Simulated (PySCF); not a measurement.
# C2H2FI (SMILES C=C(F)I) at B3LYP/3-21G

What is the vertical ionisation energy of C2H2FI at B3LYP/3-21G? The job is set up through a Python script.

Program for the calculation: PySCF 2.14.0.

## 1. Starting point

The species is C2H2FI (6 atoms), meant as a singlet with charge 0. As SMILES, `C=C(F)I`. The coordinates come from a PBE0-D4/def2-TZVP relaxation.

Bond lengths: C1–C2 1.318 Å, C2–F3 1.327 Å, C2–I4 2.077 Å, C1–H5 1.083 Å, C1–H6 1.079 Å. Angles: C1–C2–F3 122.2°, C1–C2–I4 125.3°, F3–C2–I4 112.5°, C2–C1–H5 119.5°, C2–C1–H6 120.8°, H5–C1–H6 119.7°.

## 2. A single-point energy at B3LYP/3-21G

input.py

```python
# C=C(F)I
from pyscf import gto, dft

system = gto.Mole()
system.atom = '''
C      0.560300     0.096200     0.562100
C     -0.445900    -0.003200    -0.283400
F     -1.642400     0.508500    -0.023500
I     -0.370000    -0.947600    -2.132200
H      0.416800     0.611100     1.504500
H      1.523300    -0.328900     0.326300
'''
system.basis = '3-21g'
system.max_memory = 1860
system.verbose = 3
system.charge = 0
system.build()

mf = dft.RKS(system)
mf.xc = 'b3lyp'
mf.conv_tol = 1e-10
mf.grids.level = 4
mf.kernel()
if not mf.converged:
    mf = mf.newton().run(mf.mo_coeff, mf.mo_occ)

energy = mf.e_tot
print('Final energy', energy)
```

Started as:

```
OMP_NUM_THREADS=1 python input.py
```

Log:

```text
converged SCF energy = -7066.26304025874
Final energy -7066.263040258737
```

It took 7.8 s on 1 thread of Arm Neoverse V2, shared host; peak memory 0.35 GiB.

## 3. The doublet cation

run.py

```python
from pyscf import gto, dft

mol = gto.M(
    atom=[
    ('C', (0.560300, 0.096200, 0.562100)),
    ('C', (-0.445900, -0.003200, -0.283400)),
    ('F', (-1.642400, 0.508500, -0.023500)),
    ('I', (-0.370000, -0.947600, -2.132200)),
    ('H', (0.416800, 0.611100, 1.504500)),
    ('H', (1.523300, -0.328900, 0.326300)),
],
    charge=1,
    max_memory=1860,
    verbose=3,
    spin=1,
    basis='3-21g',
)

ks = dft.UKS(mol, xc='b3lyp')
ks.grids.level = 4
ks.conv_tol = 1e-10
ks.kernel()
if not ks.converged:
    ks = ks.newton().run(ks.mo_coeff, ks.mo_occ)

e_tot = ks.e_tot
print('Final energy', e_tot)
```

Started as:

```
OMP_NUM_THREADS=1 python run.py
```

Log:

```text
WARN: HOMO -0.29274631663224 >= LUMO -0.292746316632232

converged SCF energy = -7065.923430035  <S^2> = 0.75698627  2S+1 = 2.0069741
Final energy -7065.923430035004
```

Run time: 15 s. Hardware: 1 thread of Arm Neoverse V2, shared host; peak memory 0.36 GiB.

## 4. Summary of results

At B3LYP/3-21G:

| quantity | value |
| --- | --- |
| singlet C2H2FI: total energy | -7066.26304 Eh |
| singlet C2H2FI: dipole moment | 1.19 D |
| singlet C2H2FI: HOMO energy | -6.78 eV |
| singlet C2H2FI: LUMO energy | -0.76 eV |
| singlet C2H2FI: HOMO–LUMO gap | 6.02 eV |
| doublet cation: total energy | -7065.92343 Eh |
| doublet cation: HOMO energy (highest over α and β) | -13.75 eV |
| doublet cation: LUMO energy (lowest over α and β) | -11.71 eV |
| doublet cation: ⟨S²⟩ | 0.757 |
| vertical ionisation energy (to the doublet cation) | 9.241 eV |

**Reading.** Removing an electron at fixed nuclei costs 9.24 eV (892 kJ/mol). The negative HOMO energy of the first species, 6.78 eV, lies 2.47 eV below that difference. Mulliken charges (singlet C2H2FI) run from -0.42 on C1 to +0.27 on I4. Relativity is left out (singlet C2H2FI) although the molecule holds a heavy atom. Mulliken charges (doublet cation) run from -0.30 on C1 to +0.84 on I4; they depend strongly on the basis. Relativity is left out (doublet cation) although the molecule holds a heavy atom.
